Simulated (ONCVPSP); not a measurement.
# An ONCV potential for arsenic, from input to tests

Do these settings give a usable potential? It is generated, then checked for transferability, scattering, ghosts and hardness.

Program: ONCVPSP 4.0.1.1 (patched build). Reference atom: PBE, scalar-relativistic, spherical and spin-unpolarised. All values are calculated.

## Step 1: Settings

Typed settings, in words:

- element: arsenic (As, Z = 33)
- type: optimised norm-conserving Vanderbilt (ONCV)
- frozen core: [Ar] 3d10
- valence charge: 5
- reference configuration: 4s2 4p3
- partial waves: 4s: rc 1.65 bohr, ncon 4, nbas 9, qcut 5 1/bohr, 2 projectors, debl 3.6 Ha; 4p: rc 1.80 bohr, ncon 4, nbas 8, qcut 4.5 1/bohr, 3 projectors, debl 0.5 Ha; d scattering state at 0.29 Ha: rc 1.75 bohr, ncon 5, nbas 8, qcut 6 1/bohr, 2 projectors, debl 3 Ha
- local potential: polynomial inside 1.60 bohr (lpopt 1, dvloc0 6 Ha)
- core correction: not asked for

## Step 2: Generation

Input file As.dat:

```
# ATOM AND REFERENCE CONFIGURATION
# atsym  z   nc   nv     iexc    psfile
  As 33.00    6    2        4      upf
#
#   n    l    f
    1    0    2.00
    2    0    2.00
    2    1    6.00
    3    0    2.00
    3    1    6.00
    3    2   10.00
    4    0    2.00
    4    1    3.00
#
# PSEUDOPOTENTIAL AND OPTIMIZATION
# lmax
    2
#
#   l,   rc,      ep,       ncon, nbas, qcut
    0    1.65    0.00    4    9    5.00
    1    1.80    0.00    4    8    4.50
    2    1.75    0.29    5    8    6.00
#
# LOCAL POTENTIAL
# lloc, lpopt,  rc(5),   dvloc0
    4    1    1.60    6.00
#
# VANDERBILT-KLEINMAN-BYLANDER PROJECTORs
# l, nproj, debl
    0    2    3.60
    1    3    0.50
    2    2    3.00
#
# MODEL CORE CHARGE
# icmod, fcfact, rcfact
    0    0.00    0.00
#
# LOG DERIVATIVE ANALYSIS
# epsh1, epsh2, depsh
   -2.00    5.00    0.02
#
# OUTPUT GRID
# rlmax, drl
    6.00    0.01
#
# TEST CONFIGURATIONS
# ncnf
    4
# nvcnf
#   n    l    f
    2
    4    0    2.00
    4    1    2.00
#
    2
    4    0    2.00
    4    1    1.00
#
    2
    4    0    2.00
    4    1    0.00
#
    2
    4    0    1.00
    4    1    0.00
#
```

Launch:

```
$ oncvpsp.x < As.dat > As.out
```

What the program wrote to As.out (without the consistency checks and plot data):

```text
ONCVPSP  (Optimized Norm-Conservinng Vanderbilt PSeudopotential)
scalar-relativistic version 4.0.1.1, modified

#   n    l    f        energy (Ha)
    1    0    2.00    -4.3068475E+02
    2    0    2.00    -5.4637418E+01
    2    1    6.00    -4.7908348E+01
    3    0    2.00    -6.9936029E+00
    3    1    6.00    -4.9125576E+00
    3    2   10.00    -1.4936966E+00
    4    0    2.00    -5.3265325E-01
    4    1    3.00    -1.9091332E-01

Reference configufation results
  iterations    23
  all-electron total energy (Ha)   -2.26080651D+03

Begin loop to  construct optimized pseudo wave functions
and semi-local pseudopoentials for all angular momenta

   Wellstate for l =  0  n =  6
     eigenvalue =   3.0673
     asymptotic potential =   3.5673
     half-point radius =  3.1164

Calculating optimized projector #   1

 for l=   0

    Fraction of norm inside rc  0.383357
    Optimizing pswf for qcut=   5.00 a_B^-1,  ecut=  12.48 Ha
    Residual kinetic energy error=  1.20D-04 Ha

    Energy error per electron        Cutoff
         Ha          eV             Ha
         0.01000     0.27211        7.24
         0.00100     0.02721       10.18
         0.00010     0.00272       13.32
         0.00001     0.00027       53.72

Calculating optimized projector #   2

 for l=   0

    Fraction of norm inside rc  0.099242
    Optimizing pswf for qcut=   5.00 a_B^-1,  ecut=  12.48 Ha
    Residual kinetic energy error=  4.77D-04 Ha

    Energy error per electron        Cutoff
         Ha          eV             Ha
         0.01000     0.27211        9.75
         0.00100     0.02721       11.82
         0.00010     0.00272       22.52
         0.00001     0.00027       93.97

   Wellstate for l =  1  n =  5
     eigenvalue =   0.3091
     asymptotic potential =   0.8091
     half-point radius =  6.5162

   Wellstate for l =  1  n =  6
     eigenvalue =   0.8091
     asymptotic potential =   1.3091
     half-point radius =  6.7273

Calculating optimized projector #   1

 for l=   1

    Fraction of norm inside rc  0.256767
    Optimizing pswf for qcut=   4.50 a_B^-1,  ecut=  10.11 Ha
    Residual kinetic energy error=  2.80D-04 Ha

    Energy error per electron        Cutoff
         Ha          eV             Ha
         0.01000     0.27211        2.48
         0.00100     0.02721        8.02
         0.00010     0.00272       17.54
         0.00001     0.00027       55.67

Calculating optimized projector #   2

 for l=   1

    Fraction of norm inside rc  0.114685
    Optimizing pswf for qcut=   4.50 a_B^-1,  ecut=  10.11 Ha
    Residual kinetic energy error=  2.15D-04 Ha

    Energy error per electron        Cutoff
         Ha          eV             Ha
         0.01000     0.27211        2.42
         0.00100     0.02721        7.30
         0.00010     0.00272       15.79
         0.00001     0.00027       73.64

Calculating optimized projector #   3

 for l=   1

    Fraction of norm inside rc  0.093682
    Optimizing pswf for qcut=   4.50 a_B^-1,  ecut=  10.11 Ha
    Residual kinetic energy error=  3.13D-04 Ha

    Energy error per electron        Cutoff
         Ha          eV             Ha
         0.01000     0.27211        2.77
         0.00100     0.02721        8.13
         0.00010     0.00272       13.91
         0.00001     0.00027       98.75

   Wellstate for l =  2  n =  4
     eigenvalue =   0.2900
     asymptotic potential =   0.7900
     half-point radius =  4.8989

   Wellstate for l =  2  n =  6
     eigenvalue =   3.2900
     asymptotic potential =   3.7900
     half-point radius =  3.5955

Calculating optimized projector #   1

 for l=   2

    Fraction of norm inside rc  0.071958
    Optimizing pswf for qcut=   6.00 a_B^-1,  ecut=  17.97 Ha
    Residual kinetic energy error=  5.75D-03 Ha

    Energy error per electron        Cutoff
         Ha          eV             Ha
         0.01000     0.27211       15.61
         0.00100     0.02721       56.95
         0.00010     0.00272       72.03
         0.00001     0.00027       80.31

Calculating optimized projector #   2

 for l=   2

    Fraction of norm inside rc  0.148403
    Optimizing pswf for qcut=   6.00 a_B^-1,  ecut=  17.97 Ha
    Residual kinetic energy error=  2.27D-01 Ha

    Energy error per electron        Cutoff
         Ha          eV             Ha
         0.01000     0.27211       78.86
         0.00100     0.02721       94.76
         0.00010     0.00272      104.07
         0.00001     0.00027      126.80

Construct Vanderbilt / Kleinmman-Bylander projectors

B matrix Hermiticity error, ll=   0
   1   2   -2.6584E-04

  Orthonormal projector coefficients  4.6026E+00  3.9080E-01

B matrix Hermiticity error, ll=   1
   1   2    1.7599E-05
   1   3   -3.5618E-05
   2   3    1.3288E-05

  Orthonormal projector coefficients -6.8870E+01  2.0926E+00  5.6250E-01

B matrix Hermiticity error, ll=   2
   1   2   -1.0976E-04

  Orthonormal projector coefficients -4.1738E+03 -1.8777E+01

Pseudoatom total energy   -6.145978

Diagnostic tests using Vanderbilt-Kleinman-Bylander pseudopotentials
  1 or more projectors used as specified by nproj input data

   l    rcore       rmatch      e in        delta e   norm test  slope test

   0   1.6517362   1.7018865  -0.5326533  -0.0000030   1.0000442   1.0000894
   0   1.6517362   1.7018865   3.0673468   0.0000210   1.0002652   1.0002652

   1   1.8068013   1.8616597  -0.1909133   0.0000005   1.0000260   1.0000021
   1   1.8068013   1.8616597   0.3090867   0.0000041   1.0001095   1.0001095
   1   1.8068013   1.8616597   0.8090867   0.0000047   1.0001389   1.0001389

   2   1.7535594   1.8068013   0.2900000   0.0000110   0.9999125   0.9999125
run_diag: lschvkbbe ERROR   2   3   2  60  3.29000000E+00  2.91100000E+00
   2   1.7535594   1.8068013   3.2900000  -0.3790000  40.6422807  46.0949128

 Testing for bound ghosts
   n   l    E NL Schr. Eq   E Basis Diag.   E Cutoff

   1   0       -0.532656       -0.528205    127.22

       1                       -3.383120    120.44  WARNING - GHOST(-)
   2   1       -0.190913       -0.176000    120.44

       2                    -4135.529237    110.93  WARNING - GHOST(-)

 Testing for highly-localized positive-energy ghosts
       l    <radius>/rc     E Basis Diag.   E Cutoff

       1        0.485927       29.453952    120.44  WARNING - GHOST(+)

       2        0.451800        2.993683    110.93  WARNING - GHOST(+)

Test configuration 0

   n   l     f        eae           eps        diff
   1   0  2.0000 -430.68474654
   2   0  2.0000  -54.63741766
   2   1  6.0000  -47.90834793
   3   0  2.0000   -6.99360286
   3   1  6.0000   -4.91255763
   3   2 10.0000   -1.49369658
   4   0  2.0000   -0.53265325   -0.53265628   -3.03D-06
   4   1  3.0000   -0.19091332   -0.19091280    5.14D-07

    Total energies and differences
      AE_ref= -2.26080651D+03  AE_tst= -2.26080651D+03  dif=  0.00D+00
      PS_ref= -6.14597835D+00  PS_tst= -6.14597835D+00  dif= -1.07D-14
      PSP excitation error=  1.07D-14

Test configuration 1

   n   l     f        eae           eps        diff
   1   0  2.0000 -431.04793338
   2   0  2.0000  -54.99773572
   2   1  6.0000  -48.26903610
   3   0  2.0000   -7.35274464
   3   1  6.0000   -5.27167127
   3   2 10.0000   -1.85213267
   4   0  2.0000   -0.85830378   -0.85874731   -4.44D-04
   4   1  2.0000   -0.49022998   -0.49060669   -3.77D-04

    Total energies and differences
      AE_ref= -2.26080651D+03  AE_tst= -2.26047028D+03  dif=  3.36D-01
      PS_ref= -6.14597835D+00  PS_tst= -5.80955466D+00  dif=  3.36D-01
      PSP excitation error= -1.95D-04

Test configuration 2

   n   l     f        eae           eps        diff
   1   0  2.0000 -431.48242963
   2   0  2.0000  -55.42607330
   2   1  6.0000  -48.69813149
   3   0  2.0000   -7.77848885
   3   1  6.0000   -5.69728781
   3   2 10.0000   -2.27619489
   4   0  2.0000   -1.22918273   -1.23030438   -1.12D-03
   4   1  1.0000   -0.83306953   -0.83411587   -1.05D-03

    Total energies and differences
      AE_ref= -2.26080651D+03  AE_tst= -2.25981179D+03  dif=  9.95D-01
      PS_ref= -6.14597835D+00  PS_tst= -5.15025143D+00  dif=  9.96D-01
      PSP excitation error= -1.01D-03

Test configuration 3

   n   l     f        eae           eps        diff
   1   0  2.0000 -431.97662462
   2   0  2.0000  -55.91023323
   2   1  6.0000  -49.18349980
   3   0  2.0000   -8.25834629
   3   1  6.0000   -6.17686237
   3   2 10.0000   -2.75313011
   4   0  2.0000   -1.63281311   -1.63298046   -1.67D-04

    Total energies and differences
      AE_ref= -2.26080651D+03  AE_tst= -2.25879371D+03  dif=  2.01D+00
      PS_ref= -6.14597835D+00  PS_tst= -4.13113565D+00  dif=  2.01D+00
      PSP excitation error= -2.05D-03

Test configuration 4

   n   l     f        eae           eps        diff
   1   0  2.0000 -432.57970645
   2   0  2.0000  -56.49755950
   2   1  6.0000  -49.77221425
   3   0  2.0000   -8.84111004
   3   1  6.0000   -6.75872934
   3   2 10.0000   -3.32949030
   4   0  1.0000   -2.09381070   -2.07773289    1.61D-02

    Total energies and differences
      AE_ref= -2.26080651D+03  AE_tst= -2.25693244D+03  dif=  3.87D+00
      PS_ref= -6.14597835D+00  PS_tst= -2.27526698D+00  dif=  3.87D+00
      PSP excitation error=  3.35D-03
```

Run time: 5.4 s. Hardware: 1 thread of Neoverse-N1, shared host.

Partial waves on a coarse radial grid (AE all-electron, PS pseudo):

| r (bohr) | 4s AE | 4s PS | 4p AE | 4p PS |
| --- | --- | --- | --- | --- |
| 0.090 | 0.1471 | 0.0020 | 0.1651 | 0.0029 |
| 0.180 | 0.1770 | 0.0082 | 0.0772 | 0.0115 |
| 0.270 | -0.0944 | 0.0224 | -0.1127 | 0.0256 |
| 0.360 | -0.3105 | 0.0470 | -0.2425 | 0.0451 |
| 0.450 | -0.3765 | 0.0835 | -0.2808 | 0.0700 |
| 0.540 | -0.3182 | 0.1326 | -0.2467 | 0.1007 |
| 0.630 | -0.1869 | 0.1936 | -0.1684 | 0.1370 |
| 0.720 | -0.0241 | 0.2647 | -0.0683 | 0.1786 |
| 0.810 | 0.1425 | 0.3424 | 0.0386 | 0.2244 |
| 0.900 | 0.2971 | 0.4228 | 0.1432 | 0.2730 |
| 0.990 | 0.4317 | 0.5021 | 0.2402 | 0.3231 |
| 1.080 | 0.5432 | 0.5770 | 0.3270 | 0.3741 |
| 1.170 | 0.6317 | 0.6445 | 0.4027 | 0.4252 |
| 1.260 | 0.6986 | 0.7018 | 0.4672 | 0.4752 |
| 1.350 | 0.7463 | 0.7465 | 0.5210 | 0.5223 |
| 1.440 | 0.7773 | 0.7771 | 0.5649 | 0.5642 |
| 1.530 | 0.7941 | 0.7940 | 0.5998 | 0.5992 |
| 1.620 | 0.7990 | 0.7990 | 0.6266 | 0.6264 |
| 1.710 | 0.7941 | 0.7941 | 0.6461 | 0.6460 |
| 1.800 | 0.7813 | 0.7812 | 0.6591 | 0.6591 |
| 1.890 | 0.7621 | 0.7620 | 0.6664 | 0.6664 |
| 1.980 | 0.7381 | 0.7380 | 0.6689 | 0.6688 |
| 2.070 | 0.7104 | 0.7104 | 0.6671 | 0.6671 |
| 2.160 | 0.6802 | 0.6802 | 0.6618 | 0.6618 |
| 2.250 | 0.6483 | 0.6483 | 0.6534 | 0.6534 |
| 2.340 | 0.6155 | 0.6154 | 0.6426 | 0.6426 |

## Step 3: Transferability, from the output's test configurations

Excitation and ionisation energies from 4s2 4p3, with the error of the potential.

| valence configuration | charge | ΔE all-electron (eV) | error AE − PS (meV) |
| --- | --- | --- | --- |
| 4s2 4p2 | +1 | 9.149 | -5.3 |
| 4s2 4p1 | +2 | 27.068 | -27 |
| 4s2 4p0 | +3 | 54.771 | -56 |
| 4s1 4p0 | +4 | 105.419 | +91 |

## Step 4: Does it scatter like the atom?

Taken from the files of the generation run. The phase is arctan(r·R′/R) of the radial function R, unwrapped, with energies in Ha. A pole is an energy at which the radial function vanishes at the test radius. The pseudo phase is shifted by a multiple of π to meet the all-electron one at the reference energy. Levels narrower than the energy grid can be missing from the poles. The last column is the largest difference on the grid between −0.5 and +0.5 Ha.

| channel | radius (bohr) | reference (Ha) | poles AE | poles PS | window around the reference with phases within 0.05 rad (Ha) | largest difference near zero (rad) |
| --- | --- | --- | --- | --- | --- | --- |
| s | 1.67 | -0.53 | 2.12 | 2.11 | the whole range | 0.000 |
| p | 1.83 | -0.19 | 2.16 | 2.16 | below 5.0 | 0.000 |
| d | 1.77 | 0.29 | -1.42, 3.87 | 2.96, 4.04 | -0.7 to 0.9 | 0.026 |

Phases (rad) along the scan:

| E (Ha) | d AE | d PS | s AE | s PS |
| --- | --- | --- | --- | --- |
| -1.98 | 1.078 | -1.884 | 0.813 | 0.811 |
| -1.62 | 0.093 | -1.915 | 0.558 | 0.555 |
| -1.26 | -1.772 | -1.956 | 0.131 | 0.130 |
| -0.90 | -1.937 | -2.013 | -0.413 | -0.413 |
| -0.54 | -2.059 | -2.097 | -0.840 | -0.840 |
| -0.18 | -2.216 | -2.231 | -1.097 | -1.097 |
| 0.18 | -2.469 | -2.470 | -1.252 | -1.252 |
| 0.54 | -2.909 | -2.918 | -1.353 | -1.353 |
| 0.90 | -3.510 | -3.558 | -1.424 | -1.424 |
| 1.26 | -3.978 | -4.039 | -1.478 | -1.478 |
| 1.62 | -4.245 | -4.298 | -1.521 | -1.521 |
| 1.98 | -4.400 | -4.442 | -1.558 | -1.558 |
| 2.34 | -4.499 | -4.533 | -1.591 | -1.591 |
| 2.70 | -4.569 | -4.598 | -1.623 | -1.623 |
| 3.06 | -4.622 | -7.743 | -1.654 | -1.654 |
| 3.42 | -4.665 | -7.806 | -1.686 | -1.687 |
| 3.78 | -4.703 | -7.836 | -1.723 | -1.723 |
| 4.14 | -4.738 | -7.860 | -1.766 | -1.767 |
| 4.50 | -4.773 | -7.881 | -1.820 | -1.823 |
| 4.86 | -4.811 | -7.899 | -1.894 | -1.902 |

## Step 5: Convergence and ghost test

From the same output: the cutoffs (Ha) at which the residual kinetic energy of the hardest occupied pseudo-wave falls to 1 and 0.1 mHa per electron are 10 Ha and 18 Ha.

The program's own ghost test: GHOST(-) flagged for p at -92.1 eV, d at -112533.5 eV; GHOST(+) flagged for p at 801.5 eV, d at 81.5 eV.

Cutoff (Ha) at which the first wave of each channel reaches a given error (Ha per electron):

| error | s | p | d |
| --- | --- | --- | --- |
| 1.0e-02 | 7.2 | 2.5 | 15.6 |
| 3.2e-03 | 8.7 | 4.9 | 23.9 |
| 1.0e-03 | 10.2 | 8.0 | 57.0 |
| 3.2e-04 | 11.4 | 9.9 | 66.3 |
| 1.0e-04 | 13.3 | 17.5 | 72.0 |
| 3.2e-05 | 25.6 | 37.6 | 76.2 |
| 1.0e-05 | 53.7 | 55.7 | 80.3 |

## Step 6: Summary of results

```
                                                quantity                               value
  cutoffs for 1 and 0.1 mHa per electron, occupied waves                     10 Ha and 18 Ha
                                            bound ghosts  p at -92.06 eV, d at -112533.48 eV
                                          GHOST(+) flags             p at 801 eV, d at 81 eV
                            largest test error (AE − PS)                +91 meV, for 4s1 4p0
largest phase difference near zero energy, channels read                           0.026 rad
```

A bound ghost (p, d) makes it unfit for use: electrons can fall into a state that the atom doesn't have. By total energies transferability is fair: the largest error is 91 meV on 105.4 eV, for 4s1 4p0. That test lies far up in energy; among those under 40 eV, nearer to bonding, the largest error is 27 meV. By its cutoff, 10 Ha for the looser tolerance, it is soft on the atom at that tolerance. At the looser tolerance the 4s wave is the slowest; 4p needs 8 Ha. That counts occupied waves only; other projectors can need more. Near zero energy the phases of the channels with partial waves agree within 0.026 rad. The program also flags highly localised states, GHOST(+) (p, d). These are tests on the free atom; a crystal test is still owed.
